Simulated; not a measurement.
**WO2(OH)2 (H₂WO₄): two torsions**

A grid of calculations on WO2(OH)2 (H2O4W), to see where the energy is lowest and how it rises around there.

Computed with an electronic-structure code. Level: RHF/def2-SVP.

### Step 1. The system as given

7 atoms, charge 0, spin multiplicity 1.

Atoms are counted from 1 here; the program's logs count them from 0.

Bond lengths: W1–O2 1.726 Å, W1–O3 1.727 Å, W1–O4 1.900 Å, W1–O6 1.900 Å, O4–H5 0.975 Å, O6–H7 0.975 Å. Angles: O2–W1–O3 107.5°, O2–W1–O4 109.8°, O2–W1–O6 108.8°, O3–W1–O4 108.8°, O3–W1–O6 109.8°, O4–W1–O6 112.0°, W1–O4–H5 126.3°, W1–O6–H7 126.4°.

As a file:

```xyz
7

W     0.2519    0.0612    0.1931
O     0.1724    0.5815    1.8373
O     1.9204   -0.0700   -0.2310
O    -0.5661    1.3565   -0.9309
H    -1.0190    2.1690   -0.6401
O    -0.5864   -1.6378    0.0461
H    -0.1733   -2.4603   -0.2745
```

This geometry comes from a loose relaxation at PBE in a small basis, which is not shown.

### Step 2. Geometry optimisation

input.yaml reads:

```yaml
crystal:
  periodic: [false, false, false]
  atoms:
    - { symbol: W, position_ang: [0.251913, 0.061177, 0.193091] }
    - { symbol: O, position_ang: [0.172374, 0.581483, 1.837333] }
    - { symbol: O, position_ang: [1.92045, -0.070048, -0.231042] }
    - { symbol: O, position_ang: [-0.566057, 1.356475, -0.930881] }
    - { symbol: H, position_ang: [-1.019005, 2.168975, -0.640109] }
    - { symbol: O, position_ang: [-0.58635, -1.637787, 0.046112] }
    - { symbol: H, position_ang: [-0.173326, -2.460284, -0.274513] }
basis:
  gaussian: { orbitals: def2-SVP }
hamiltonian:
  xc: hf
output:
  forces: true
relax:
  f_tol: 0.003
  max_steps: 120
```

Started as:

```
> dft run input.yaml --threads 1 --pin off --max-ram 2560MiB --backend cpu --events-out ev --progress --plain --runs-dir out
```

Output:

```text
Warning: RAYON_NUM_THREADS=1 ignored (pool sized by the plan → 1); use --threads N
The last accepted step is kept in <dir> (removed where the run ends without a failure and the disk answers)
Engine: dft, aarch64-unknown-linux-gnu
Functional definition: HF
  exchange = exact_x
  correlation = 0
1016 factors; integrals over basis functions are off by at most 2.6e-4 eV
mean field evaluation 1: about -9969.7775 eV, gradient 8.3e1 eV
mean field evaluation 2: about -9969.9248 eV, gradient 8.3e1 eV
mean field evaluation 4: about -9982.8130 eV, gradient 1.2e1 eV
mean field evaluation 8: about -9983.1262 eV, gradient 1.0e0 eV
mean field evaluation 16: about -9983.1294 eV, gradient 1.4e-5 eV
mean field -9983.12943496 eV, -366.8732399266 hartree, gradient 1.4e-5 eV, S^2 0.000000; 0 other end points of the search recorded, 0 dependent functions left out
the calculation of the forces begins
reference -9983.12943496 eV, -366.8732399266 hartree; 24, 24 occupied and 74, 74 virtual orbitals, 1016 factors
relax step   1: F+E_penalty+E_count = -9983.12943496 eV  Δ(F+E_penalty+E_count) = +0.000e0 eV  max|allowed force component| = 3.265e0 eV/Å  Δτ_max = 0.0000 Å  (51 SCF iters, accepted)
these checks for a lower state are left out or cut short: starts, cluster_reference, orbital_swaps, neighbouring_geometries, increment
1016 factors; integrals over basis functions are off by at most 2.0e-4 eV
mean field -9983.35532128 eV, -366.8815410959 hartree, gradient 7.4e-6 eV, S^2 0.000000; 0 other end points of the search recorded, 0 dependent functions left out
the calculation of the forces begins
reference -9983.35532128 eV, -366.8815410959 hartree; 24, 24 occupied and 74, 74 virtual orbitals, 1016 factors
relax step   2: F+E_penalty+E_count = -9983.35532128 eV  Δ(F+E_penalty+E_count) = -2.259e-1 eV  max|allowed force component| = 8.534e-1 eV/Å  Δτ_max = 0.0532 Å  (43 SCF iters, accepted)
these checks for a lower state are left out or cut short: starts, cluster_reference, orbital_swaps, neighbouring_geometries, increment
1016 factors; integrals over basis functions are off by at most 2.1e-4 eV
mean field evaluation 32: about -9983.3787 eV, gradient 1.9e-4 eV
mean field -9983.37872988 eV, -366.8824013460 hartree, gradient 2.3e-5 eV, S^2 0.000000; 0 other end points of the search recorded, 0 dependent functions left out
the calculation of the forces begins
reference -9983.37872988 eV, -366.8824013460 hartree; 24, 24 occupied and 74, 74 virtual orbitals, 1016 factors
relax step   3: F+E_penalty+E_count = -9983.37872988 eV  Δ(F+E_penalty+E_count) = -2.341e-2 eV  max|allowed force component| = 1.570e-1 eV/Å  Δτ_max = 0.0204 Å  (44 SCF iters, accepted)
these checks for a lower state are left out or cut short: starts, cluster_reference, orbital_swaps, neighbouring_geometries, increment
1016 factors; integrals over basis functions are off by at most 2.1e-4 eV
mean field -9983.38555082 eV, -366.8826520109 hartree, gradient 2.4e-5 eV, S^2 0.000000; 0 other end points of the search recorded, 0 dependent functions left out
the calculation of the forces begins
reference -9983.38555082 eV, -366.8826520109 hartree; 24, 24 occupied and 74, 74 virtual orbitals, 1016 factors
relax step   4: F+E_penalty+E_count = -9983.38555082 eV  Δ(F+E_penalty+E_count) = -6.821e-3 eV  max|allowed force component| = 1.520e-1 eV/Å  Δτ_max = 0.0225 Å  (45 SCF iters, accepted)
these checks for a lower state are left out or cut short: starts, cluster_reference, orbital_swaps, neighbouring_geometries, increment
1016 factors; integrals over basis functions are off by at most 2.1e-4 eV
mean field -9983.39363864 eV, -366.8829492329 hartree, gradient 2.4e-5 eV, S^2 0.000000; 0 other end points of the search recorded, 0 dependent functions left out
the calculation of the forces begins
reference -9983.39363864 eV, -366.8829492329 hartree; 24, 24 occupied and 74, 74 virtual orbitals, 1016 factors
relax step   5: F+E_penalty+E_count = -9983.39363864 eV  Δ(F+E_penalty+E_count) = -8.088e-3 eV  max|allowed force component| = 1.224e-1 eV/Å  Δτ_max = 0.0459 Å  (43 SCF iters, accepted)
these checks for a lower state are left out or cut short: starts, cluster_reference, orbital_swaps, neighbouring_geometries, increment
1016 factors; integrals over basis functions are off by at most 2.1e-4 eV
mean field -9983.39582885 eV, -366.8830297214 hartree, gradient 2.4e-5 eV, S^2 0.000000; 0 other end points of the search recorded, 0 dependent functions left out
the calculation of the forces begins
reference -9983.39582885 eV, -366.8830297214 hartree; 24, 24 occupied and 74, 74 virtual orbitals, 1016 factors
relax step   6: F+E_penalty+E_count = -9983.39582885 eV  Δ(F+E_penalty+E_count) = -2.190e-3 eV  max|allowed force component| = 7.386e-2 eV/Å  Δτ_max = 0.0170 Å  (46 SCF iters, accepted)
these checks for a lower state are left out or cut short: starts, cluster_reference, orbital_swaps, neighbouring_geometries, increment
1016 factors; integrals over basis functions are off by at most 2.1e-4 eV
mean field evaluation 64: about -9983.3932 eV, gradient 1.4e0 eV
mean field -9983.39730208 eV, -366.8830838617 hartree, gradient 2.4e-5 eV, S^2 0.000000; 0 other end points of the search recorded, 0 dependent functions left out
the calculation of the forces begins
reference -9983.39730208 eV, -366.8830838617 hartree; 24, 24 occupied and 74, 74 virtual orbitals, 1016 factors
relax step   7: F+E_penalty+E_count = -9983.39730208 eV  Δ(F+E_penalty+E_count) = -1.473e-3 eV  max|allowed force component| = 1.105e-1 eV/Å  Δτ_max = 0.0331 Å  (45 SCF iters, accepted)
these checks for a lower state are left out or cut short: starts, cluster_reference, orbital_swaps, neighbouring_geometries, increment
1016 factors; integrals over basis functions are off by at most 2.1e-4 eV
mean field -9983.39772807 eV, -366.8830995166 hartree, gradient 2.4e-5 eV, S^2 0.000000; 0 other end points of the search recorded, 0 dependent functions left out
the calculation of the forces begins
reference -9983.39772807 eV, -366.8830995166 hartree; 24, 24 occupied and 74, 74 virtual orbitals, 1016 factors
relax step   8: F+E_penalty+E_count = -9983.39772807 eV  Δ(F+E_penalty+E_count) = -4.260e-4 eV  max|allowed force component| = 7.994e-2 eV/Å  Δτ_max = 0.0243 Å  (45 SCF iters, accepted)
these checks for a lower state are left out or cut short: starts, cluster_reference, orbital_swaps, neighbouring_geometries, increment
1016 factors; integrals over basis functions are off by at most 2.1e-4 eV
mean field -9983.39785095 eV, -366.8831040324 hartree, gradient 2.4e-5 eV, S^2 0.000000; 0 other end points of the search recorded, 0 dependent functions left out
the calculation of the forces begins
reference -9983.39785095 eV, -366.8831040324 hartree; 24, 24 occupied and 74, 74 virtual orbitals, 1016 factors
relax step   9: F+E_penalty+E_count = -9983.39785095 eV  Δ(F+E_penalty+E_count) = -1.229e-4 eV  max|allowed force component| = 9.031e-3 eV/Å  Δτ_max = 0.0031 Å  (45 SCF iters, accepted)
these checks for a lower state are left out or cut short: starts, cluster_reference, orbital_swaps, neighbouring_geometries, increment
1016 factors; integrals over basis functions are off by at most 2.1e-4 eV
mean field evaluation 96: about -9983.3979 eV, gradient 2.5e-5 eV
mean field -9983.39785321 eV, -366.8831041153 hartree, gradient 2.4e-5 eV, S^2 0.000000; 0 other end points of the search recorded, 0 dependent functions left out
the calculation of the forces begins
reference -9983.39785321 eV, -366.8831041153 hartree; 24, 24 occupied and 74, 74 virtual orbitals, 1016 factors
relax step  10: F+E_penalty+E_count = -9983.39785321 eV  Δ(F+E_penalty+E_count) = -2.256e-6 eV  max|allowed force component| = 5.677e-4 eV/Å  Δτ_max = 0.0013 Å  (45 SCF iters, accepted)
1016 factors; integrals over basis functions are off by at most 2.1e-4 eV
mean field -9983.39785321 eV, -366.8831041153 hartree, gradient 2.4e-5 eV, S^2 0.000000; 1 other end points of the search recorded, 0 dependent functions left out
the calculation of the forces begins
reference -9983.39785321 eV, -366.8831041153 hartree; 24, 24 occupied and 74, 74 virtual orbitals, 1016 factors
Total energy: -9983.39785321 eV, -366.8831041153 hartree
Atom 0 at     0.273172     0.066579     0.209808 Å, force    -0.000015    -0.000112    -0.000179 eV/Å
Atom 1 at     0.195001     0.501815     1.828326 Å, force     0.000075     0.000008    -0.000150 eV/Å
Atom 2 at     1.892423     0.006917    -0.225617 Å, force     0.000022     0.000123     0.000146 eV/Å
Atom 3 at    -0.615242     1.337871    -0.836104 Å, force    -0.000239     0.000568     0.000287 eV/Å
Atom 4 at    -0.980610     2.204408    -0.744653 Å, force     0.000227    -0.000471    -0.000136 eV/Å
Atom 5 at    -0.514165    -1.613172    -0.030847 Å, force     0.000065    -0.000408    -0.000142 eV/Å
Atom 6 at    -0.250580    -2.504427    -0.200921 Å, force    -0.000136     0.000292     0.000174 eV/Å
Dipole moment:    -0.505445    -0.123133    -0.388214 e Å
```

Run time: 38 s. Hardware: 1 thread of Arm Neoverse N1, shared host; peak memory 0.18 GiB.

Step by step:

| step | energy from step 1 (eV) | largest force component (eV/Å) |
| --- | --- | --- |
| 1 | 0.0000 | 3.2647 |
| 2 | -0.2259 | 0.8534 |
| 3 | -0.2493 | 0.1570 |
| 4 | -0.2561 | 0.1520 |
| 5 | -0.2642 | 0.1224 |
| 6 | -0.2664 | 0.0739 |
| 7 | -0.2679 | 0.1105 |
| 8 | -0.2683 | 0.0799 |
| 9 | -0.2684 | 0.0090 |
| 10 | -0.2684 | 0.0006 |

Bond lengths before and after, largest changes first:

| bond | before (Å) | after (Å) | change (Å) |
| --- | --- | --- | --- |
| W1–O3 | 1.727 | 1.678 | -0.049 |
| W1–O2 | 1.726 | 1.678 | -0.049 |
| O6–H7 | 0.975 | 0.945 | -0.030 |
| O4–H5 | 0.975 | 0.945 | -0.030 |
| W1–O6 | 1.900 | 1.871 | -0.030 |
| W1–O4 | 1.900 | 1.871 | -0.029 |

### Step 3. Setting up the map

- dihedral O6–W1–O4–H5: 18 values from −180 to 160 °, periodic
- dihedral O4–W1–O6–H7: 18 values from −180 to 160 °, periodic

Nothing else is relaxed (all other coordinates rigid). Energies count from the relaxed molecule at the same level. Points are written as (first, second).

Of the runs on the grid, 3 are shown in the steps below; the others differ only in the two coordinates.

### Step 4. Grid point (−140°, −140°)

input.yaml reads:

```yaml
crystal:
  periodic: [false, false, false]
  atoms:
    - { symbol: W, position_ang: [0.273172, 0.066579, 0.209808] }
    - { symbol: O, position_ang: [0.195001, 0.501815, 1.828326] }
    - { symbol: O, position_ang: [1.892423, 0.006917, -0.225617] }
    - { symbol: O, position_ang: [-0.615242, 1.337871, -0.836104] }
    - { symbol: H, position_ang: [-0.408124, 2.08543, -1.375548] }
    - { symbol: O, position_ang: [-0.514165, -1.613172, -0.030847] }
    - { symbol: H, position_ang: [-0.751374, -2.36804, 0.485528] }
basis:
  gaussian: { orbitals: def2-SVP }
hamiltonian:
  xc: hf
output:
  forces: true
```

Started as:

```
> dft run input.yaml --threads 1 --pin off --max-ram 2560MiB --backend cpu --events-out ev --progress --plain --runs-dir out
```

Output:

```text
Warning: RAYON_NUM_THREADS=1 ignored (pool sized by the plan → 1); use --threads N
[... 4 set-up lines as earlier in the session ...]
931 factors; integrals over basis functions are off by at most 8.0e-4 eV
mean field evaluation 1: about -9971.4259 eV, gradient 8.0e1 eV
mean field evaluation 2: about -9971.5788 eV, gradient 8.0e1 eV
mean field evaluation 4: about -9983.1349 eV, gradient 1.1e1 eV
mean field evaluation 8: about -9983.3944 eV, gradient 9.2e-1 eV
mean field -9983.39674128 eV, -366.8830632526 hartree, gradient 1.2e-5 eV, S^2 0.000000; 0 other end points of the search recorded, 0 dependent functions left out
the calculation of the forces begins
reference -9983.39674128 eV, -366.8830632526 hartree; 24, 24 occupied and 74, 74 virtual orbitals, 931 factors
Total energy: -9983.39674128 eV, -366.8830632526 hartree
Atom 0 at     0.273172     0.066579     0.209808 Å, force    -0.041299    -0.010080    -0.031981 eV/Å
Atom 1 at     0.195001     0.501815     1.828326 Å, force     0.032029     0.011063     0.000539 eV/Å
Atom 2 at     1.892423     0.006917    -0.225617 Å, force     0.010730    -0.000545     0.032251 eV/Å
Atom 3 at    -0.615242     1.337871    -0.836104 Å, force     0.001243     0.002538     0.018026 eV/Å
Atom 4 at    -0.408124     2.085430    -1.375548 Å, force    -0.008220    -0.004097    -0.009737 eV/Å
Atom 5 at    -0.514165    -1.613172    -0.030847 Å, force     0.017623     0.002157    -0.003367 eV/Å
Atom 6 at    -0.751374    -2.368040     0.485528 Å, force    -0.012105    -0.001036    -0.005731 eV/Å
Dipole moment:    -0.477111    -0.116253    -0.366252 e Å
```

Run time: 2.8 s. Hardware: 1 thread of Arm Neoverse N1, shared host; peak memory 0.16 GiB.

Energy on the map's scale: 0.11 kJ/mol.

### Step 5. Grid point (60°, 140°)

Edit input.yaml of step 4 so:

```diff
@@ -7,5 +7,5 @@
     - { symbol: O, position_ang: [-0.615242, 1.337871, -0.836104] }
-    - { symbol: H, position_ang: [-0.408124, 2.08543, -1.375548] }
+    - { symbol: H, position_ang: [-1.482667, 1.700237, -0.931011] }
     - { symbol: O, position_ang: [-0.514165, -1.613172, -0.030847] }
-    - { symbol: H, position_ang: [-0.751374, -2.36804, 0.485528] }
+    - { symbol: H, position_ang: [-0.250456, -2.516091, -0.119913] }
 basis:
```

Started as:

```
> dft run input.yaml --threads 1 --pin off --max-ram 2560MiB --backend cpu --events-out ev --progress --plain --runs-dir out
```

Output:

```text
Warning: RAYON_NUM_THREADS=1 ignored (pool sized by the plan → 1); use --threads N
[... 4 set-up lines as earlier in the session ...]
931 factors; integrals over basis functions are off by at most 7.7e-4 eV
mean field evaluation 1: about -9971.2627 eV, gradient 8.0e1 eV
mean field evaluation 2: about -9971.4150 eV, gradient 8.0e1 eV
mean field evaluation 4: about -9983.0595 eV, gradient 1.1e1 eV
mean field evaluation 8: about -9983.3202 eV, gradient 9.2e-1 eV
mean field -9983.32252504 eV, -366.8803358560 hartree, gradient 1.2e-5 eV, S^2 0.000000; 0 other end points of the search recorded, 0 dependent functions left out
the calculation of the forces begins
reference -9983.32252504 eV, -366.8803358560 hartree; 24, 24 occupied and 74, 74 virtual orbitals, 931 factors
Total energy: -9983.32252504 eV, -366.8803358560 hartree
Atom 0 at     0.273172     0.066579     0.209808 Å, force     0.138723     0.027986     0.023720 eV/Å
Atom 1 at     0.195001     0.501815     1.828326 Å, force    -0.074999    -0.082067     0.067162 eV/Å
Atom 2 at     1.892423     0.006917    -0.225617 Å, force    -0.076589     0.059296    -0.031763 eV/Å
Atom 3 at    -0.615242     1.337871    -0.836104 Å, force    -0.051791    -0.140247    -0.224414 eV/Å
Atom 4 at    -1.482667     1.700237    -0.931011 Å, force     0.050492     0.140547     0.105842 eV/Å
Atom 5 at    -0.514165    -1.613172    -0.030847 Å, force     0.031739     0.009421     0.072176 eV/Å
Atom 6 at    -0.250456    -2.516091    -0.119913 Å, force    -0.017575    -0.014937    -0.012722 eV/Å
Dipole moment:    -0.702508    -0.341066    -0.431497 e Å
```

It took 2.9 s on 1 thread of Arm Neoverse N1, shared host; peak memory 0.16 GiB.

On the map this point reads 7.3 kJ/mol.

### Step 6. Point (80°, 140°)

Edit input.yaml of step 5 so:

```diff
@@ -7,3 +7,3 @@
     - { symbol: O, position_ang: [-0.615242, 1.337871, -0.836104] }
-    - { symbol: H, position_ang: [-1.482667, 1.700237, -0.931011] }
+    - { symbol: H, position_ang: [-1.403492, 1.857994, -0.806511] }
     - { symbol: O, position_ang: [-0.514165, -1.613172, -0.030847] }
```

Started as:

```
> dft run input.yaml --threads 1 --pin off --max-ram 2560MiB --backend cpu --events-out ev --progress --plain --runs-dir out
```

Output:

```text
Warning: RAYON_NUM_THREADS=1 ignored (pool sized by the plan → 1); use --threads N
[... 4 set-up lines as earlier in the session ...]
931 factors; integrals over basis functions are off by at most 7.7e-4 eV
mean field evaluation 1: about -9971.3296 eV, gradient 8.0e1 eV
mean field evaluation 2: about -9971.4821 eV, gradient 8.0e1 eV
mean field evaluation 4: about -9983.0973 eV, gradient 1.1e1 eV
mean field evaluation 8: about -9983.3563 eV, gradient 9.2e-1 eV
mean field -9983.35862843 eV, -366.8816626313 hartree, gradient 1.2e-5 eV, S^2 0.000000; 0 other end points of the search recorded, 0 dependent functions left out
the calculation of the forces begins
reference -9983.35862843 eV, -366.8816626313 hartree; 24, 24 occupied and 74, 74 virtual orbitals, 931 factors
Total energy: -9983.35862843 eV, -366.8816626313 hartree
Atom 0 at     0.273172     0.066579     0.209808 Å, force     0.125307     0.074732     0.017256 eV/Å
Atom 1 at     0.195001     0.501815     1.828326 Å, force    -0.078861    -0.071471     0.055578 eV/Å
Atom 2 at     1.892423     0.006917    -0.225617 Å, force    -0.065346     0.038596    -0.042393 eV/Å
Atom 3 at    -0.615242     1.337871    -0.836104 Å, force    -0.057999    -0.119633    -0.162054 eV/Å
Atom 4 at    -1.403492     1.857994    -0.806511 Å, force     0.069873     0.097581     0.082881 eV/Å
Atom 5 at    -0.514165    -1.613172    -0.030847 Å, force     0.023341    -0.010695     0.061723 eV/Å
Atom 6 at    -0.250456    -2.516091    -0.119913 Å, force    -0.016316    -0.009110    -0.012991 eV/Å
Dipole moment:    -0.672437    -0.271959    -0.380135 e Å
```

Run time: 2.9 s. Hardware: 1 thread of Arm Neoverse N1, shared host; peak memory 0.16 GiB.

That is 3.8 kJ/mol from the zero.

### Step 7. The map

171 points were computed, 153 more follow by symmetry. Energies in kJ/mol, from the relaxed molecule at the same level; the table lists every other line.

| dihedral O4–W1–O6–H7 (°) ↓, dihedral O6–W1–O4–H5 (°) → | −180 | −140 | −100 | −60 | −20 | 20 | 60 | 100 | 140 |
| --- | --- | --- | --- | --- | --- | --- | --- | --- | --- |
| 140 | 0.9 | 1.0 | 2.4 | 7.9 | 14.2 | 14.1 | 7.3 | 1.4 | 0.1 |
| 100 | 2.1 | 2.4 | 4.0 | 9.9 | 16.5 | 16.0 | 8.7 | 2.6 | 1.4 |
| 60 | 7.8 | 7.7 | 9.9 | 17.4 | 25.4 | 24.5 | 15.7 | 8.7 | 7.3 |
| 20 | 14.5 | 14.1 | 16.5 | 25.4 | 35.3 | 34.8 | 24.5 | 16.0 | 14.1 |
| −20 | 14.6 | 14.1 | 16.1 | 24.7 | 35.0 | 35.3 | 25.4 | 16.5 | 14.2 |
| −60 | 8.0 | 7.4 | 8.9 | 16.0 | 24.7 | 25.4 | 17.4 | 9.9 | 7.9 |
| −100 | 2.2 | 1.4 | 2.7 | 8.9 | 16.1 | 16.5 | 9.9 | 4.0 | 2.4 |
| −140 | 0.9 | 0.1 | 1.4 | 7.4 | 14.1 | 14.1 | 7.7 | 2.4 | 1.0 |
| −180 | 1.2 | 0.9 | 2.2 | 8.0 | 14.6 | 14.5 | 7.8 | 2.1 | 0.9 |

The largest force on an atom (eV/Å) at each point:

| dihedral O4–W1–O6–H7 (°) ↓, dihedral O6–W1–O4–H5 (°) → | −180 | −140 | −100 | −60 | −20 | 20 | 60 | 100 | 140 |
| --- | --- | --- | --- | --- | --- | --- | --- | --- | --- |
| 140 | 0.14 | 0.06 | 0.12 | 0.27 | 0.23 | 0.22 | 0.27 | 0.12 | 0.05 |
| 100 | 0.14 | 0.12 | 0.23 | 0.28 | 0.31 | 0.33 | 0.30 | 0.23 | 0.12 |
| 60 | 0.28 | 0.26 | 0.28 | 0.35 | 0.38 | 0.39 | 0.38 | 0.30 | 0.27 |
| 20 | 0.22 | 0.22 | 0.31 | 0.38 | 0.37 | 0.38 | 0.39 | 0.33 | 0.22 |
| −20 | 0.23 | 0.23 | 0.33 | 0.39 | 0.37 | 0.37 | 0.38 | 0.31 | 0.23 |
| −60 | 0.29 | 0.28 | 0.30 | 0.38 | 0.39 | 0.38 | 0.35 | 0.28 | 0.27 |
| −100 | 0.15 | 0.13 | 0.23 | 0.30 | 0.33 | 0.31 | 0.28 | 0.23 | 0.12 |
| −140 | 0.14 | 0.05 | 0.13 | 0.28 | 0.23 | 0.22 | 0.26 | 0.12 | 0.06 |
| −180 | 0.21 | 0.14 | 0.15 | 0.29 | 0.23 | 0.22 | 0.28 | 0.14 | 0.14 |

On the same grid, dipole moment (D):

| dihedral O4–W1–O6–H7 (°) ↓, dihedral O6–W1–O4–H5 (°) → | −180 | −140 | −100 | −60 | −20 | 20 | 60 | 100 | 140 |
| --- | --- | --- | --- | --- | --- | --- | --- | --- | --- |
| 140 | 2.84 | 3.37 | 4.09 | 4.67 | 4.95 | 4.81 | 4.29 | 3.56 | 2.94 |
| 100 | 3.56 | 4.09 | 4.76 | 5.29 | 5.51 | 5.32 | 4.78 | 4.09 | 3.56 |
| 60 | 4.23 | 4.67 | 5.29 | 5.80 | 6.03 | 5.88 | 5.40 | 4.78 | 4.29 |
| 20 | 4.64 | 4.95 | 5.51 | 6.03 | 6.32 | 6.26 | 5.88 | 5.32 | 4.81 |
| −20 | 4.64 | 4.81 | 5.32 | 5.88 | 6.26 | 6.32 | 6.03 | 5.51 | 4.95 |
| −60 | 4.23 | 4.29 | 4.78 | 5.40 | 5.88 | 6.03 | 5.80 | 5.29 | 4.67 |
| −100 | 3.56 | 3.56 | 4.09 | 4.78 | 5.32 | 5.51 | 5.29 | 4.76 | 4.09 |
| −140 | 2.84 | 2.94 | 3.56 | 4.29 | 4.81 | 4.95 | 4.67 | 4.09 | 3.37 |
| −180 | 2.49 | 2.84 | 3.56 | 4.23 | 4.64 | 4.64 | 4.23 | 3.56 | 2.84 |

Energy (kJ/mol) at eleven even steps along the easiest path on the interpolated surface, from its minimum near (−140°, −140°): 0.0, 0.3, 0.6, 0.9, 1.0, 1.0, 1.0, 0.9, 0.7, 0.4, 0.0.

### Step 8. Outcome

| quantity | value |
| --- | --- |
| lowest point | (−140°, −140°), 0.11 kJ/mol |
| highest computed point | (0°, 0°), 38.5 kJ/mol above the lowest |
| largest force on an atom (eV/Å) | 0.05 at (140°, 140°) to 0.39 at (20°, 60°); 0.05 at the lowest point |
| dipole moment (D) | 2.49 at (−180°, −180°) to 6.38 at (0°, 0°); 2.94 at the lowest point |
| time for the whole task | 11 min on 1 thread, shared host |

In words: The lowest computed point is at (−140°, −140°), 0.11 kJ/mol from the relaxed molecule at the same level; the map holds 2 wells of about this depth. The highest computed point, (0°, 0°), lies 38.5 kJ/mol above the lowest. On the interpolated surface the easiest way out of the lowest well to a well of the same energy at (140°, 140°) passes a barrier of about 0.98 kJ/mol. Round the minimum the two coordinates are nearly uncoupled.
